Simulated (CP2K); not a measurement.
# AM1 run of C5H9NO (N-methylpyrrolidone (NMP))

What is the energy change on altering one bond length of C5H9NO (N-methylpyrrolidone (NMP)) at AM1? 

The results are computed with CP2K 2026.2.

6 further runs of the same task are left out: 3 that didn't finish, 3 set aside as unsound or not needed.

**1. Starting point**

C5H9NO has 16 atoms, charge 0, and is taken as a singlet. As SMILES, `CN1CCCC1=O`. Geometry: relaxed at PBE0-D4/def2-TZVP. This is one conformer, not always the lowest.

Bond lengths: C1–N2 1.432 Å, N2–C3 1.442 Å, C3–C4 1.530 Å, C4–C5 1.524 Å, N2–C6 1.361 Å, C5–C6 1.517 Å, C6–O7 1.212 Å, C1–H8 1.090 Å, C1–H9 1.094 Å, C1–H10 1.096 Å, C3–H11 1.100 Å, C3–H12 1.094 Å, C4–H13 1.092 Å, C4–H14 1.090 Å, C5–H15 1.089 Å, C5–H16 1.095 Å. Some angles: C1–N2–C3 122.4°, C1–N2–C6 122.6°, C3–N2–C6 113.9°, N2–C3–C4 103.3°, C3–C4–C5 103.8°, C4–C5–C6 104.4°, N2–C6–C5 107.3°, N2–C6–O7 125.6°, C5–C6–O7 127.0°, N2–C1–H8 107.9°.

**2. The energy at AM1**

mol.inp reads:

```
&GLOBAL
  PROJECT mol
  RUN_TYPE ENERGY
  PRINT_LEVEL MEDIUM
&END GLOBAL

&FORCE_EVAL
  METHOD QS
  &DFT
    CHARGE 0
    MULTIPLICITY 1
    &QS
      METHOD AM1
      EPS_DEFAULT 1.0E-10
      &SE
        &COULOMB
          CUTOFF [angstrom] 50
          RC_RANGE [angstrom] 0
        &END COULOMB
        &EXCHANGE
          CUTOFF [angstrom] 50
          RC_RANGE [angstrom] 0
        &END EXCHANGE
      &END SE
    &END QS
    &POISSON
      PERIODIC NONE
      POISSON_SOLVER ANALYTIC
    &END POISSON
    &SCF
      SCF_GUESS ATOMIC
      EPS_SCF 1.0E-06
      MAX_SCF 30
      &OT ON
        MINIMIZER DIIS
        PRECONDITIONER FULL_SINGLE_INVERSE
      &END OT
      &OUTER_SCF
        EPS_SCF 1.0E-06
        MAX_SCF 5
      &END OUTER_SCF
    &END SCF
    &PRINT
      &MOMENTS
        PERIODIC F
        REFERENCE COM
        MAX_MOMENT 1
      &END MOMENTS
      &MO_CUBES
        NLUMO 3
        NHOMO -1
        WRITE_CUBE F
      &END MO_CUBES
      &HIRSHFELD OFF
      &END HIRSHFELD
    &END PRINT
  &END DFT
  &SUBSYS
    &CELL
      ABC [angstrom] 13.8 15.1 13.8
      PERIODIC NONE
    &END CELL
    &COORD
      C     -0.441180    -1.714950    -1.181340
      N     -0.155430    -0.517020    -0.450170
      C      0.883280    -0.449300     0.547320
      C      0.944530     1.040880     0.890770
      C     -0.456630     1.545550     0.568860
      C     -0.985660     0.561950    -0.457270
      O     -1.975570     0.686800    -1.144780
      H     -1.291970    -1.514500    -1.832080
      H      0.416840    -2.016470    -1.789490
      H     -0.694990    -2.542020    -0.508100
      H      0.625200    -1.062180     1.423320
      H      1.829820    -0.828310     0.150620
      H      1.675140     1.532150     0.244480
      H      1.245770     1.212450     1.924020
      H     -0.495200     2.561620     0.178100
      H     -1.123940     1.503340     1.435720
    &END COORD
    &TOPOLOGY
      &CENTER_COORDINATES
      &END CENTER_COORDINATES
    &END TOPOLOGY
  &END SUBSYS
&END FORCE_EVAL
```

Command:

```sh
$ OMP_NUM_THREADS=1 cp2k.psmp -i mol.inp -o mol.out
```

The log of the run:

```text
CP2K| version string:                                       CP2K version 2026.2
[...]
 GLOBAL| Method name                                                        CP2K
[...]
 GLOBAL| Run type                                                         ENERGY
[...]
                             - Atoms:                                         16
[...]
                             - Spherical basis functions:                     37
[...]
 Number of electrons:                                                         40
[...]
     1 OT DIIS     0.80E-01    0.0     0.26947823       -37.3068965875 -3.73E+01
[...]
    17 OT DIIS     0.80E-01    0.0     0.00000089       -47.4585992433 -4.80E-10
  *** SCF run converged in    17 steps ***
  Core-core repulsion energy [eV]:                           4111.25827233658674
  Core Hamiltonian energy [eV]:                             -2037.32982959591300
  Two-electron integral energy [eV]:                        -6730.68520808957328
  Electronic energy [eV]:                                   -5402.67243364069964
  Total energy [eV]:                                        -1291.41416130411267
  Atomic reference energy [eV]:                              1290.02360522292292
  Heat of formation [kcal/mol]:                               -32.06698756387514
[...]
 SE_DIPOLE| Moment [Debye]         -2.71584885       0.84923357      -1.99637981
 SE_DIPOLE| Derivative [a.u.]       0.00000000       0.00000000       0.00000000
 *** WARNING in qs_scf_post_se.F:140 :: Printing of MO cube files not ***
 *** implemented for Semi-Empirical method.                           ***
 ENERGY| Total FORCE_EVAL ( QS ) energy [hartree]            -47.458599243307503
[...]
```

Run time: 0.54 s. Hardware: 1 thread of Arm Neoverse V2, shared host.

**3. The distorted shape**

molecule.inp reads:

```
&FORCE_EVAL
 METHOD Quickstep
 &DFT
  &QS
   METHOD AM1
   EPS_DEFAULT 1.0E-10
   &SE
    &COULOMB
     CUTOFF [angstrom] 50
     RC_RANGE [angstrom] 0
    &END COULOMB
    &EXCHANGE
     CUTOFF [angstrom] 50
     RC_RANGE [angstrom] 0
    &END EXCHANGE
   &END SE
  &END QS
  &POISSON
   PERIODIC NONE
   POISSON_SOLVER ANALYTIC
  &END POISSON
  &SCF
   SCF_GUESS ATOMIC
   EPS_SCF 1.0E-06
   MAX_SCF 30
   &OT
    MINIMIZER DIIS
    PRECONDITIONER FULL_SINGLE_INVERSE
   &END OT
   &OUTER_SCF
    EPS_SCF 1.0E-06
    MAX_SCF 5
   &END OUTER_SCF
  &END SCF
  &PRINT
   &MOMENTS
    PERIODIC F
    REFERENCE COM
    MAX_MOMENT 1
   &END MOMENTS
   &MO_CUBES
    NLUMO 3
    NHOMO -1
    WRITE_CUBE F
   &END MO_CUBES
   &HIRSHFELD OFF
   &END HIRSHFELD
  &END PRINT
 &END DFT
 &SUBSYS
  &CELL
   ABC 13.8 15.1 13.8
   PERIODIC NONE
  &END CELL
  &COORD
   C     -0.550777    -1.788644    -1.084392
   N     -0.265027    -0.590714    -0.353222
   C      0.773683    -0.522994     0.644268
   C      0.834933     0.967186     0.987718
   C     -0.566227     1.471856     0.665808
   C     -1.095257     0.488256    -0.360322
   O     -2.085167     0.613106    -1.047832
   H     -1.401567    -1.588194    -1.735132
   H      0.307243    -2.090164    -1.692542
   H     -0.804587    -2.615714    -0.411152
   H      0.515603    -1.135874     1.520268
   H      1.720223    -0.902004     0.247568
   H      1.675140     1.532150     0.244480
   H      1.136173     1.138756     2.020968
   H     -0.604797     2.487926     0.275048
   H     -1.233537     1.429646     1.532668
  &END COORD
  &TOPOLOGY
   &CENTER_COORDINATES
   &END CENTER_COORDINATES
  &END TOPOLOGY
 &END SUBSYS
&END FORCE_EVAL

&GLOBAL
 PROJECT molecule
 RUN_TYPE ENERGY
 PRINT_LEVEL MEDIUM
&END GLOBAL
```

Command:

```sh
$ OMP_NUM_THREADS=1 cp2k.psmp molecule.inp > molecule.out
```

The log of the run:

```text
CP2K| version string:                                       CP2K version 2026.2
[...]
 GLOBAL| Method name                                                        CP2K
[...]
 GLOBAL| Run type                                                         ENERGY
[...]
                             - Atoms:                                         16
[...]
                             - Spherical basis functions:                     37
[...]
 Number of electrons:                                                         40
[...]
     1 OT DIIS     0.80E-01    0.0     0.26931567       -37.3464148602 -3.73E+01
[...]
    17 OT DIIS     0.80E-01    0.0     0.00000067       -47.4502000492 -1.85E-10
  *** SCF run converged in    17 steps ***
  Core-core repulsion energy [eV]:                           4102.04375141588298
  Core Hamiltonian energy [eV]:                             -2036.07596879368430
  Two-electron integral energy [eV]:                        -6714.30678046121375
  Electronic energy [eV]:                                   -5393.22935902429163
  Total energy [eV]:                                        -1291.18560760840865
  Atomic reference energy [eV]:                              1290.02360522292292
  Heat of formation [kcal/mol]:                               -26.79641371435117
[...]
 SE_DIPOLE| Moment [Debye]         -2.74979263       0.82692419      -1.98072454
 SE_DIPOLE| Derivative [a.u.]       0.00000000       0.00000000       0.00000000
 *** WARNING in qs_scf_post_se.F:140 :: Printing of MO cube files not ***
 *** implemented for Semi-Empirical method.                           ***
 ENERGY| Total FORCE_EVAL ( QS ) energy [hartree]            -47.450200049172111
[...]
```

Run time: 0.56 s. Hardware: 1 thread of Arm Neoverse V2, shared host.

**4. Summary of results**

Level: AM1.

| quantity | value |
| --- | --- |
| first shape: total energy | -47.45860 Eh |
| first shape: dipole moment | 3.48 D |
| first shape: heat of formation | -32.1 kcal/mol |
| distorted shape: total energy | -47.45020 Eh |
| distorted shape: dipole moment | 3.49 D |
| distorted shape: heat of formation | -26.8 kcal/mol |
| energy change with the C4–H13 bond stretched from 1.092 to 1.256 Å | 0.229 eV |

With the C4–H13 bond stretched from 1.092 to 1.256 Å the energy rises by 0.23 eV (22.1 kJ/mol). The first shape isn't relaxed at this level, so the change isn't measured from a minimum.
